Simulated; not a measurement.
# TiBMoC2: a trial structure relaxed, part 2 of 2

Where does this trial cell of TiBMoC2 go when cell and atoms are let free?

DFT PBE, scalar-relativistic, plane waves, PAW. Earlier steps stand in the parts before.

**4. Spin check on a coarse mesh**

Input file input.yaml:

```yaml
crystal:
  lattice:
    - [3.7936504173, 0.0, 0.0]
    - [0.0, 3.7936504173, 0.0]
    - [0.0, 0.0, 4.9882529913]
  atoms:
    - { symbol: Ti, position: [0.5, 0.5, 0.5], spin: 1.0 }
    - { symbol: B, position: [0.0, 0.0, 0.0] }
    - { symbol: Mo, position: [0.5, 0.5, 0.0], spin: 1.0 }
    - { symbol: C, position: [0.0, 0.5, 0.5] }
    - { symbol: C, position: [0.5, 0.0, 0.5] }
basis:
  ecutwfc: 420
kpoints:
  mp_grid: { grid: [4, 4, 4] }
hamiltonian:
  xc: pbe
scf:
  occupations: { method: gaussian, width: 0.1 }
  lower_state_search: "off"
output:
  forces: true
  stress: true
  eigenvalues: true
  populations: true
magnetization:
  spin_polarized: true
```

Command:

```bash
$ dft run input.yaml --threads 1 --pin off --max-ram 2560MiB --backend cpu --events-out ev --progress --plain --runs-dir out
```

Standard output (excerpt; [...] marks lines left out):

```text
[...]
SCF converged after 17 iterations
Magnetization: 0.0000 μB (18.5000 up, 18.5000 down)
Absolute magnetization: 0.0000 μB (∫|ρ↑−ρ↓|, with the PAW one-centre terms)
Spin contamination: 0.0000 ħ² per cell (⟨S²⟩ above its minimum at these occupations)
Per-site moments (μB) at R_I (Å): [(-7.13141747537307e-7, 0.782440398568125), (-2.7164572889752187e-7, 1.1065378234036525), (1.224378563819287e-7, 1.0288271794556252), (5.964291320093773e-7, 0.782440398568125), (5.96429132069765e-7, 0.782440398568125)]
Free energy (F): -8101.742503 eV
[...]
E sigma→0 (E₀):  -8101.735267 eV
Entropy (-TS):   -0.014474 eV (-2.895 meV/atom)
Fermi energy:    9.216567 eV
[...]
--- Forces (eV/Å), atoms counted from 1 ---
  atom   1  Ti     0.00000000     0.00000000     0.00000000
  atom   2  B     -0.00000000    -0.00000000     0.00000000
  atom   3  Mo     0.00000000    -0.00000000     0.00000000
  atom   4  C      0.00000000     0.00000000     0.00000000
  atom   5  C     -0.00000000    -0.00000000     0.00000000
[...]
--- Stress (GPa, compression-positive) ---
       -0.050241       0.000000       0.000000
        0.000000      -0.050241       0.000000
        0.000000       0.000000       0.049820
  P = ⅓ Tr σ = -0.0169 GPa (-0.169 kbar)
--- Band table (eV; the first three rows and the last of 36) ---
  k-point 0 ↑: bands = ["-51.8032", "-45.9966", "-26.0051", "-25.8549", "-25.8549", "-22.4957", "-22.4957", "-22.3185", "-1.9118", "0.5170", "3.2371", "6.2229", "7.0127", "8.0075", "8.0075", "8.1688", "8.1688", "8.2981", "9.4080", "9.9578", "11.1283", "11.1283", "11.5662", "11.8861", "11.8861"]
[...]
--- Löwdin populations: 5 sites ---
  site symbol       q [e]    m [muB]
     0     Ti     11.3940    -0.0000
     1      B      3.2936    -0.0000
     2     Mo     13.5267     0.0000
     3      C      4.3466     0.0000
     4      C      4.3466     0.0000
  spilling = 0.002498 (of n_electrons = 37.000000)
```

Wall time 7.3 s (1 thread of Arm Neoverse V2, shared host); peak memory 0.37 GiB.

Per atom:

```tsv
atom	Löwdin electrons
Ti1	11.39
B2	3.29
Mo3	13.53
C4	4.35
C5	4.35
```

The same cell is solved with trial moments on Mo and Ti. The largest site moment that stays is 0.00 μB and the cell's total 0.00 μB. The workflow keeps spin only above 0.25 μB on a site, so the next run goes without spin.

**5. Final relaxation**

The end of the coarse run is made exact in the group found at a tolerance of 0.06 Å and reduced to its primitive cell.

Input file input.yaml:

```yaml
crystal:
  lattice:
    - [3.7936504173, 0.0, 0.0]
    - [0.0, 3.7936504173, 0.0]
    - [0.0, 0.0, 4.9882529913]
  atoms:
    - { symbol: Ti, position: [0.5, 0.5, 0.5] }
    - { symbol: B, position: [0.0, 0.0, 0.0] }
    - { symbol: Mo, position: [0.5, 0.5, 0.0] }
    - { symbol: C, position: [0.0, 0.5, 0.5] }
    - { symbol: C, position: [0.5, 0.0, 0.5] }
basis:
  ecutwfc: 420
kpoints:
  mp_grid: { grid: [10, 10, 8] }
hamiltonian:
  xc: pbe
scf:
  occupations: { method: gaussian, width: 0.1 }
output:
  forces: true
  stress: true
  eigenvalues: true
relax:
  adjacent_minimum: "off"
  f_tol: 0.01
  max_steps: 80
  cell: { stress_tol: 0.05 }
```

Command:

```bash
$ dft run input.yaml --threads 1 --pin off --max-ram 2560MiB --backend cpu --events-out ev --progress --plain --runs-dir out
```

Standard output:

```text
Warning: RAYON_NUM_THREADS=1 ignored (pool sized by the plan → 1); use --threads N
[... 11 set-up lines as earlier in the session ...]
Crystal: 5 atoms, lattice volume = 71.790 Å³
Basis set: ecut = 420 eV, 1401 PW (Γ), exchange–correlation on 54×54×72 points (8 copies of the dense FFT grid, shifted against one another)
Bands: 24, of which v1, the nominal top of the filled ones, is band 19 counted from 1 (18 counted from 0)
[... 1 set-up line as earlier in the session ...]
Space group: P4/mmm (ITA 123), of the structure as read, at distance tolerance 4.2e-5 Å
k-points: 105 of 800
[... 12 set-up lines as earlier in the session ...]
SCF iter   1: F=—  HF=-8101.731255 eV  |F-HF|=—  |Δ(HF+E_count)|=         —  Δρ=1.20e-2  dr2=1.63e-1  ethr=1.77e-3  ⟨swp⟩=5.0  Hψ=9432  notcnv=0
preconditioner: auto → Kerker (q_TF=auto, 2.443 Å⁻¹)  [metal: Δε(μ)=0.009 eV  Ē_g=5.126 eV  σ=0.100 eV  W_gap=0.05  n_scr=18 (ndim 8)  ℏωp=20.1 eV  f_vac=0.000  D(μ)=2.98/eV (n_scr^D=28)]
SCF iter   2: F=—  HF=-8101.712242 eV  |F-HF|=—  |Δ(HF+E_count)|=   1.90e-2  Δρ=5.92e-3  dr2=4.14e-2  ethr=4.42e-4  ⟨swp⟩=1.5  Hψ=3423  notcnv=0  defer=24
SCF iter   3: F=—  HF=-8101.706071 eV  |F-HF|=—  |Δ(HF+E_count)|=   6.17e-3  Δρ=1.36e-3  dr2=2.99e-3  ethr=1.12e-4  ⟨swp⟩=1.7  Hψ=2779  notcnv=0  defer=24
SCF iter   4: F=—  HF=-8101.705528 eV  |F-HF|=—  |Δ(HF+E_count)|=   5.43e-4  Δρ=5.33e-4  dr2=4.42e-4  ethr=8.07e-6  ⟨swp⟩=2.2  Hψ=3041  notcnv=0  defer=24
SCF iter   5: F=—  HF=-8101.705510 eV  |F-HF|=—  |Δ(HF+E_count)|=   1.82e-5  Δρ=1.78e-4  dr2=3.48e-5  ethr=1.19e-6  ⟨swp⟩=2.4  Hψ=3432  notcnv=0  defer=24
SCF iter   6: F=—  HF=-8101.705486 eV  |F-HF|=—  |Δ(HF+E_count)|=   2.43e-5  Δρ=5.45e-5  dr2=2.61e-6  ethr=9.42e-8  ⟨swp⟩=2.0  Hψ=3388  notcnv=0  defer=28
SCF iter   7: F=—  HF=-8101.705488 eV  |F-HF|=—  |Δ(HF+E_count)|=   2.28e-6  Δρ=1.39e-5  dr2=1.42e-7  ethr=7.05e-9  ⟨swp⟩=2.0  Hψ=3468  notcnv=0  defer=28
SCF iter   8: F=-8101.705488 eV  HF=-8101.705488 eV  |F-HF|=5.40e-10  |Δ(HF+E_count)|=   1.02e-7  Δρ=2.61e-6  dr2=4.23e-9  ethr=2.70e-10  ⟨swp⟩=7.4  Hψ=9086  notcnv=0
SCF 1 converged in 8 iterations: F = -8101.705488 eV  dr2 = 4.23e-9
relax step   1: F+E_penalty+E_count = -8101.70548838 eV  Δ(F+E_penalty+E_count) = +0.000e0 eV  max|allowed force component| = 3.217e-29 eV/Å  Δτ_max = 0.0000 Å  P = +0.169 GPa  Ω = 71.790 Å³  (8 SCF iters, dr2 threshold 1.00e-7 eV, accepted)
Crystal: 5 atoms, lattice volume = 72.264 Å³
[... 2 set-up lines as earlier in the session ...]
iter 1 solved again at ethr=2.12e-5 eV; its pass at ethr=3.10e-3 eV (dr2=7.83e-3 eV) is discarded
SCF iter   1: F=—  HF=-8101.711983 eV  |F-HF|=—  |Δ(HF+E_count)|=         —  Δρ=2.11e-3  dr2=7.97e-3  ethr=2.12e-5  ⟨swp⟩=1.7  Hψ=13718  notcnv=0
preconditioner: auto → Kerker (q_TF=auto, 2.440 Å⁻¹)  [metal: Δε(μ)=0.025 eV  Ē_g=5.121 eV  σ=0.100 eV  W_gap=0.14  n_scr=18 (ndim 8)  ℏωp=20.0 eV  f_vac=0.000  D(μ)=3.07/eV (n_scr^D=28)]
SCF iter   2: F=—  HF=-8101.710945 eV  |F-HF|=—  |Δ(HF+E_count)|=   1.04e-3  Δρ=9.13e-4  dr2=1.85e-3  ethr=2.12e-5  ⟨swp⟩=2.0  Hψ=2918  notcnv=0
SCF iter   3: F=—  HF=-8101.710579 eV  |F-HF|=—  |Δ(HF+E_count)|=   3.65e-4  Δρ=3.41e-4  dr2=2.66e-4  ethr=4.99e-6  ⟨swp⟩=1.6  Hψ=2676  notcnv=0
SCF iter   4: F=—  HF=-8101.710493 eV  |F-HF|=—  |Δ(HF+E_count)|=   8.57e-5  Δρ=1.04e-4  dr2=9.32e-6  ethr=7.18e-7  ⟨swp⟩=2.0  Hψ=3320  notcnv=0
SCF iter   5: F=—  HF=-8101.710493 eV  |F-HF|=—  |Δ(HF+E_count)|=   8.92e-7  Δρ=2.92e-5  dr2=5.94e-7  ethr=2.52e-8  ⟨swp⟩=2.1  Hψ=3553  notcnv=0
SCF iter   6: F=-8101.710493 eV  HF=-8101.710493 eV  |F-HF|=2.01e-8  |Δ(HF+E_count)|=   2.88e-8  Δρ=7.93e-6  dr2=4.26e-8  ethr=1.35e-9  ⟨swp⟩=5.0  Hψ=9558  notcnv=0
SCF 2 converged in 6 iterations: F = -8101.710493 eV  dr2 = 4.26e-8
relax step   2: F+E_penalty+E_count = -8101.71049259 eV  Δ(F+E_penalty+E_count) = -5.004e-3 eV  max|allowed force component| = 3.629e-29 eV/Å  Δτ_max = 0.0000 Å  P = -0.306 GPa  Ω = 72.264 Å³  energy of the carried Pulay correction = -4.180e-4 eV  (6 SCF iters, dr2 threshold 5.00e-7 eV, accepted)
Crystal: 5 atoms, lattice volume = 72.048 Å³
Basis set: ecut = 420 eV, 1393 PW (Γ), exchange–correlation on 54×54×72 points (8 copies of the dense FFT grid, shifted against one another)
iter 1 solved again at ethr=9.35e-6 eV; its pass at ethr=3.10e-3 eV (dr2=3.46e-3 eV) is discarded
SCF iter   1: F=—  HF=-8101.711896 eV  |F-HF|=—  |Δ(HF+E_count)|=         —  Δρ=1.53e-3  dr2=3.54e-3  ethr=9.35e-6  ⟨swp⟩=2.1  Hψ=13591  notcnv=0
preconditioner: auto → Kerker (q_TF=auto, 2.441 Å⁻¹)  [metal: Δε(μ)=0.015 eV  Ē_g=5.133 eV  σ=0.100 eV  W_gap=0.09  n_scr=18 (ndim 8)  ℏωp=20.0 eV  f_vac=0.000  D(μ)=3.12/eV (n_scr^D=28)]
SCF iter   2: F=—  HF=-8101.711596 eV  |F-HF|=—  |Δ(HF+E_count)|=   3.01e-4  Δρ=6.81e-4  dr2=6.84e-4  ethr=9.35e-6  ⟨swp⟩=1.0  Hψ=2524  notcnv=0
SCF iter   3: F=—  HF=-8101.711500 eV  |F-HF|=—  |Δ(HF+E_count)|=   9.58e-5  Δρ=1.82e-4  dr2=3.57e-5  ethr=1.85e-6  ⟨swp⟩=1.2  Hψ=2544  notcnv=0
SCF iter   4: F=—  HF=-8101.711470 eV  |F-HF|=—  |Δ(HF+E_count)|=   3.02e-5  Δρ=7.09e-5  dr2=3.85e-6  ethr=9.64e-8  ⟨swp⟩=2.0  Hψ=3458  notcnv=0
SCF iter   5: F=—  HF=-8101.711469 eV  |F-HF|=—  |Δ(HF+E_count)|=   2.70e-7  Δρ=2.47e-5  dr2=9.70e-7  ethr=1.04e-8  ⟨swp⟩=2.0  Hψ=3668  notcnv=0
SCF iter   6: F=-8101.711469 eV  HF=-8101.711469 eV  |F-HF|=5.18e-8  |Δ(HF+E_count)|=   2.47e-8  Δρ=6.71e-6  dr2=9.74e-8  ethr=1.35e-9  ⟨swp⟩=4.1  Hψ=7559  notcnv=0
SCF 3 converged in 6 iterations: F = -8101.711469 eV  dr2 = 9.74e-8
relax step   3: F+E_penalty+E_count = -8101.71146930 eV  Δ(F+E_penalty+E_count) = -9.767e-4 eV  max|allowed force component| = 5.224e-29 eV/Å  Δτ_max = 0.0000 Å  P = +0.192 GPa  Ω = 72.048 Å³  energy of the carried Pulay correction = -1.767e-4 eV  (6 SCF iters, dr2 threshold 5.00e-7 eV, accepted)
Crystal: 5 atoms, lattice volume = 72.162 Å³
iter 1 solved again at ethr=1.11e-6 eV; its pass at ethr=3.10e-3 eV (dr2=4.12e-4 eV) is discarded
SCF iter   1: F=—  HF=-8101.711491 eV  |F-HF|=—  |Δ(HF+E_count)|=         —  Δρ=4.78e-4  dr2=4.05e-4  ethr=1.11e-6  ⟨swp⟩=1.0  Hψ=11304  notcnv=0
preconditioner: auto → Kerker (q_TF=auto, 2.441 Å⁻¹)  [metal: Δε(μ)=0.010 eV  Ē_g=5.124 eV  σ=0.100 eV  W_gap=0.05  n_scr=18 (ndim 8)  ℏωp=20.0 eV  f_vac=0.000  D(μ)=3.09/eV (n_scr^D=28)]
SCF iter   2: F=—  HF=-8101.711467 eV  |F-HF|=—  |Δ(HF+E_count)|=   2.45e-5  Δρ=2.19e-4  dr2=9.61e-5  ethr=1.10e-6  ⟨swp⟩=1.1  Hψ=2529  notcnv=0
SCF iter   3: F=—  HF=-8101.711430 eV  |F-HF|=—  |Δ(HF+E_count)|=   3.69e-5  Δρ=4.76e-5  dr2=3.40e-6  ethr=2.60e-7  ⟨swp⟩=1.2  Hψ=2549  notcnv=0
SCF iter   4: F=—  HF=-8101.711430 eV  |F-HF|=—  |Δ(HF+E_count)|=   2.65e-7  Δρ=1.73e-5  dr2=1.96e-7  ethr=9.19e-9  ⟨swp⟩=2.0  Hψ=3198  notcnv=0
iter 5 did not close the SCF: its close was put off for the readings that it lacked (scf_convergence_deferred on its scf_iter line)
SCF iter   5: F=-8101.711430 eV  HF=-8101.711430 eV  |F-HF|=5.85e-9  |Δ(HF+E_count)|=   1.36e-8  Δρ=3.71e-6  dr2=9.03e-9  ethr=5.30e-10  ⟨swp⟩=2.4  Hψ=3912  notcnv=0
SCF iter   6: F=-8101.711430 eV  HF=-8101.711430 eV  |F-HF|=2.75e-10  |Δ(HF+E_count)|=   6.76e-9  Δρ=1.04e-6  dr2=1.27e-9  ethr=2.44e-11  ⟨swp⟩=2.0  Hψ=7859  notcnv=0
SCF 4 converged in 6 iterations: F = -8101.711430 eV  dr2 = 1.27e-9
relax step   4: F+E_penalty+E_count = -8101.71142969 eV  Δ(F+E_penalty+E_count) = +3.961e-5 eV  max|allowed force component| = 3.700e-29 eV/Å  Δτ_max = 0.0000 Å  P = -0.001 GPa  Ω = 72.162 Å³  energy of the carried Pulay correction = -2.914e-4 eV  (6 SCF iters, dr2 threshold 1.41e-7 eV, accepted)
Initial wavefunctions: pseudopotential atomic-orbital guess (no wavefunctions were taken with the density)
iter 1 solved again at ethr=9.46e-8 eV; its pass at ethr=3.10e-3 eV (dr2=3.50e-5 eV) is discarded
SCF iter   1: F=—  HF=-8101.711783 eV  |F-HF|=—  |Δ(HF+E_count)|=         —  Δρ=5.09e-5  dr2=1.89e-7  ethr=9.46e-8  ⟨swp⟩=3.1  Hψ=16248  notcnv=0
preconditioner: auto → Kerker (q_TF=auto, 2.441 Å⁻¹)  [metal: Δε(μ)=0.012 eV  Ē_g=5.125 eV  σ=0.100 eV  W_gap=0.06  n_scr=18 (ndim 8)  ℏωp=20.0 eV  f_vac=0.000  D(μ)=3.10/eV (n_scr^D=28)]
SCF iter   2: F=—  HF=-8101.711766 eV  |F-HF|=—  |Δ(HF+E_count)|=   1.70e-5  Δρ=2.62e-5  dr2=3.81e-8  ethr=5.10e-10  ⟨swp⟩=2.1  Hψ=4369  notcnv=0
SCF iter   3: F=—  HF=-8101.711768 eV  |F-HF|=—  |Δ(HF+E_count)|=   2.33e-6  Δρ=4.76e-6  dr2=2.30e-9  ethr=1.03e-10  ⟨swp⟩=2.0  Hψ=3578  notcnv=0
SCF iter   4: F=—  HF=-8101.711768 eV  |F-HF|=—  |Δ(HF+E_count)|=   6.21e-8  Δρ=6.48e-7  dr2=1.87e-10  ethr=6.23e-12  ⟨swp⟩=2.0  Hψ=3583  notcnv=0
SCF iter   5: F=—  HF=-8101.711768 eV  |F-HF|=—  |Δ(HF+E_count)|=  1.63e-10  Δρ=2.39e-7  dr2=5.09e-11  ethr=1.00e-12  ⟨swp⟩=1.0  Hψ=2521  notcnv=0
SCF iter   6: F=-8101.711768 eV  HF=-8101.711768 eV  |F-HF|=9.09e-13  |Δ(HF+E_count)|=  3.82e-11  Δρ=6.39e-8  dr2=4.45e-12  ethr=1.00e-12  ⟨swp⟩=4.0  Hψ=7578  notcnv=0
SCF 5 converged in 6 iterations: F = -8101.711768 eV  dr2 = 4.45e-12
relax step   5: F+E_penalty+E_count = -8101.71176804 eV  Δ(F+E_penalty+E_count) = -3.384e-4 eV  max|allowed force component| = 3.818e-29 eV/Å  Δτ_max = 0.0000 Å  P = +0.004 GPa  Ω = 72.162 Å³  stress off target by 2.35e-2 GPa  SCF on the basis re-selected at this cell (its energy is not comparable with the rows above)  (6 SCF iters)
basis re-selected at this cell: Δ(F+E_penalty+E_count) = -3.384e-4 eV, ΔP = +0.005 GPa vs the last step (what re-selecting the basis moved, of the pressure what is left beyond the Pulay correction that the steps carried, after the strain that the cell walked since its last selection, with what the two solves' SCF thresholds leave and, on support functions, any second-order correction that the steps lacked; it is no measure of the basis error at this ecutwfc). This SCF's stress stands 2.35e-2 GPa from its target on what of the cell is left free (relax.cell.stress_tol is 5.00e-2 GPa) and its largest allowed force component is 3.82e-29 eV/Å (relax.f_tol is 1.00e-2 eV/Å): within both
SCF converged after 6 iterations
Free energy (F): -8101.711768 eV
Harris-Foulkes:  -8101.711768 eV  (|F-HF|=9.09e-13)
Internal energy: -8101.696259 eV  (E = F + TS)
E sigma→0 (E₀):  -8101.704013 eV
Entropy (-TS):   -0.015509 eV (-3.102 meV/atom)
Fermi energy:    9.123763 eV
--- Per-component energies (eV) ---
  E_band       = -373.081333
  E_kinetic    = 914.280206
  E_local      = -2728.427127  (includes V_loc(G=0)·N_el)
  E_nonlocal   = 223.538996
  E_hartree    = 1021.278327
  E_xc         = -399.373340
  E_vxc        = -495.002943  (∫ρ·V_xc dr)
  E_paw        = -4524.878937  (= ΣΔE_a)
  E_vpaw       = -330.027347  (= ΣTr[D̂ρ^β])
  E_aug_tail   = 0.000221  (compensation charges beyond the density's cutoff)
  E_ewald      = -2608.114604
  E_smearing   = -0.015509  (= −TS)
  E_closure    = -0.000000  (closes the sum)
  Σ components = -8101.711768   (vs F -8101.711768, Δ=0.00e0)
--- Forces (eV/Å), atoms counted from 1 ---
  atom   1  Ti     0.00000000    -0.00000000     0.00000000
  atom   2  B     -0.00000000    -0.00000000     0.00000000
  atom   3  Mo    -0.00000000    -0.00000000     0.00000000
  atom   4  C      0.00000000    -0.00000000     0.00000000
  atom   5  C      0.00000000    -0.00000000     0.00000000
  max |Σ_I F_I| component: 4.58e-29 eV/Å
--- Stress (GPa, compression-positive) ---
       -0.006319      -0.000000       0.000000
       -0.000000      -0.006319       0.000000
        0.000000       0.000000       0.023478
  P = ⅓ Tr σ = 0.0036 GPa (0.036 kbar)
--- Band table (eV; the first three rows and the last of 105) ---
  k-point 0: bands = ["-51.8513", "-46.1574", "-26.0294", "-25.8936", "-25.8936", "-22.6781", "-22.6781", "-22.4659", "-2.0331", "0.3765", "3.1388", "6.1164", "6.9946", "7.9266", "7.9266", "8.1953", "8.1953", "8.2354", "9.3928", "9.8690", "11.0916", "11.0916", "11.3897", "11.7815"]
  k-point 1: bands = ["-51.8511", "-46.1580", "-26.0103", "-25.8933", "-25.8933", "-22.6787", "-22.6787", "-22.4925", "-2.0047", "0.3819", "2.9437", "6.3400", "7.2297", "7.8113", "7.8113", "8.0791", "8.4178", "8.4178", "9.4045", "10.0656", "11.0647", "11.0647", "11.3709", "11.7329"]
  k-point 2: bands = ["-51.8507", "-46.1595", "-25.9632", "-25.8927", "-25.8927", "-22.6799", "-22.6799", "-22.5577", "-1.9329", "0.3950", "2.5510", "6.7920", "7.6962", "7.6962", "7.7898", "7.9133", "8.8428", "8.8428", "9.4335", "10.4575", "10.9204", "10.9204", "11.3250", "11.6492"]
  k-point 104: bands = ["-51.8473", "-46.1612", "-25.9204", "-25.9204", "-25.8880", "-22.7092", "-22.7092", "-22.6413", "1.0129", "1.0129", "3.6459", "4.4748", "5.5177", "5.8528", "5.9799", "5.9799", "9.0432", "9.0722", "9.0722", "10.1816", "10.1816", "10.2997", "11.0598", "11.7262"]
--- Relaxed structure (4 steps of the walk, 4 accepted, 1 SCFs on fresh bases) ---
  F+E_penalty+E_count = -8101.71176804 eV   max|allowed force component| = 3.818e-29 eV/Å   (the final SCF, on the basis selected at the relaxed cell)
  cell:  # Å, volume = 72.1616 Å³
    - [3.780708059943832, -8.789822441675174e-35, 0.0]
    - [-8.789822441675174e-35, 3.780708059943832, 0.0]
    - [0.0, 0.0, 5.048468023467021]
  atoms:
    - { symbol: Ti, position: [0.5, 0.5, 0.5000000000000001] }
    - { symbol: B, position: [-2.864330811676348e-36, 2.962246057943087e-37, 0.0] }
    - { symbol: Mo, position: [0.5, 0.5, 0.0] }
    - { symbol: C, position: [6.073224135531895e-38, 0.5, 0.5000000000000001] }
    - { symbol: C, position: [0.5, 7.31265763257924e-38, 0.5000000000000001] }
```

Wall time 49 s (1 thread of Arm Neoverse V2, shared host); peak memory 0.46 GiB.

Step by step:

```csv
step,energy from step 1 (eV/cell),largest force component (eV/Å),pressure (GPa),volume (Å³)
1,0.0000,0.0000,0.17,71.79
2,-0.0050,0.0000,-0.31,72.26
3,-0.0060,0.0000,0.19,72.05
4,-0.0059,0.0000,0.00,72.16
5,-0.0063,0.0000,0.00,72.16
```

Step 1 is the start. Step 5 repeats the geometry before it on a plane-wave basis chosen anew for that cell, so its energy need not be comparable with the rows above.

|  | before | after | change |
| --- | --- | --- | --- |
| a (Å) | 3.794 | 3.781 | -0.3 % |
| b (Å) | 3.794 | 3.781 | -0.3 % |
| c (Å) | 4.988 | 5.048 | +1.2 % |
| volume (Å³/atom) | 14.36 | 14.43 | +0.5 % |
| shortest distance (Å) | 1.897 | 1.890 | -0.3 % |
| space group (0.01 Å) | P4/mmm | P4/mmm | same |

The run keeps the 16 symmetry operations of the start, so it could not have lowered the symmetry.

**6. Changed: ecutwfc 58.8 Ry**

Input file input.yaml:

```yaml
crystal:
  lattice:
    - [3.7807080599, 0.0, 0.0]
    - [0.0, 3.7807080599, 0.0]
    - [0.0, 0.0, 5.0484680235]
  atoms:
    - { symbol: Ti, position: [0.5, 0.5, 0.5] }
    - { symbol: B, position: [0.0, 0.0, 0.0] }
    - { symbol: Mo, position: [0.5, 0.5, 0.0] }
    - { symbol: C, position: [0.0, 0.5, 0.5] }
    - { symbol: C, position: [0.5, 0.0, 0.5] }
basis:
  ecutwfc: "58.8 Ry"
kpoints:
  mp_grid: { grid: [10, 10, 8] }
hamiltonian:
  xc: pbe
scf:
  occupations: { method: gaussian, width: 0.1 }
output:
  forces: true
  eigenvalues: true
  stress: true
```

Command:

```bash
$ dft run input.yaml --threads 1 --pin off --max-ram 2560MiB --backend cpu --events-out ev --progress --plain --runs-dir out
```

Standard output (excerpt; [...] marks lines left out):

```text
Warning: RAYON_NUM_THREADS=1 ignored (pool sized by the plan → 1); use --threads N
[...]
[... 6 set-up lines as earlier in the session ...]
[...]
Crystal: 5 atoms, lattice volume = 72.162 Å³
Basis set: ecut = 800.0147556320471 eV, 3711 PW (Γ), exchange–correlation on 72×72×96 points (8 copies of the dense FFT grid, shifted against one another)
Bands: 24, of which v1, the nominal top of the filled ones, is band 19 counted from 1 (18 counted from 0)
[... 1 set-up line as earlier in the session ...]
[...]
SCF iter   8: F=-8101.721547 eV  HF=-8101.721547 eV  |F-HF|=7.84e-10  |Δ(HF+E_count)|=   1.08e-7  Δρ=2.66e-6  dr2=4.31e-9  ethr=2.70e-10  ⟨swp⟩=7.6  Hψ=9238  notcnv=0
[...]
SCF converged after 8 iterations
Free energy (F): -8101.721547 eV
[...]
E sigma→0 (E₀):  -8101.713790 eV
Entropy (-TS):   -0.015515 eV (-3.103 meV/atom)
Fermi energy:    9.123400 eV
[...]
--- Forces (eV/Å), atoms counted from 1 ---
  atom   1  Ti     0.00000000    -0.00000000    -0.00000000
  atom   2  B     -0.00000000     0.00000000     0.00000000
  atom   3  Mo    -0.00000000    -0.00000000    -0.00000000
  atom   4  C      0.00000000     0.00000000     0.00000000
  atom   5  C      0.00000000    -0.00000000    -0.00000000
[...]
--- Stress (GPa, compression-positive) ---
       -0.006583      -0.000000       0.000000
       -0.000000      -0.006583       0.000000
        0.000000       0.000000       0.016695
  P = ⅓ Tr σ = 0.0012 GPa (0.012 kbar)
--- Band table (eV; the first three rows and the last of 105) ---
[... band rows left out ...]
[...]
```

It took 22 s on 1 thread of Arm Neoverse V2, shared host; peak memory 0.65 GiB.

```tsv
run	ending	energy change	pressure (GPa)	gap (eV)	force (eV/Å)	cycles	time
step 5	converged	0	0.0	0.00	0.00	-	49 s
variant	converged	-2.0 meV/atom	0.0	0.00	0.00	8	22 s
```

Changing the cutoff moves the energy by -2.0 meV/atom. More plane waves (800.015 against 420 eV) lower the energy, so the reference carries about that much basis error.

**7. Outcome**

This closing draws on all 2 parts. Changes of volume or cell count from the first structure of part 1.

```
                              quantity                                                                      value
symmetry at the end (tolerance 0.05 Å)                                               space group P4/mmm (No. 123)
                     conventional cell  a = 3.781 Å, b = 3.781 Å, c = 5.048 Å, α = 90.00°, β = 90.00°, γ = 90.00°
                                volume                                                              14.43 Å³/atom
              energy over the elements                                                              +2.36 eV/atom
                       gap on the mesh                                                               none (metal)
```

**Reading.** The space group P4/mmm (No. 123) is kept, and the volume per atom grows by 24.4 % from the first guess. With a positive formation energy it can't be a ground state. No finished test with a distortion of lower symmetry is shown, so the end may be a saddle point. Other magnetic orders were not searched.
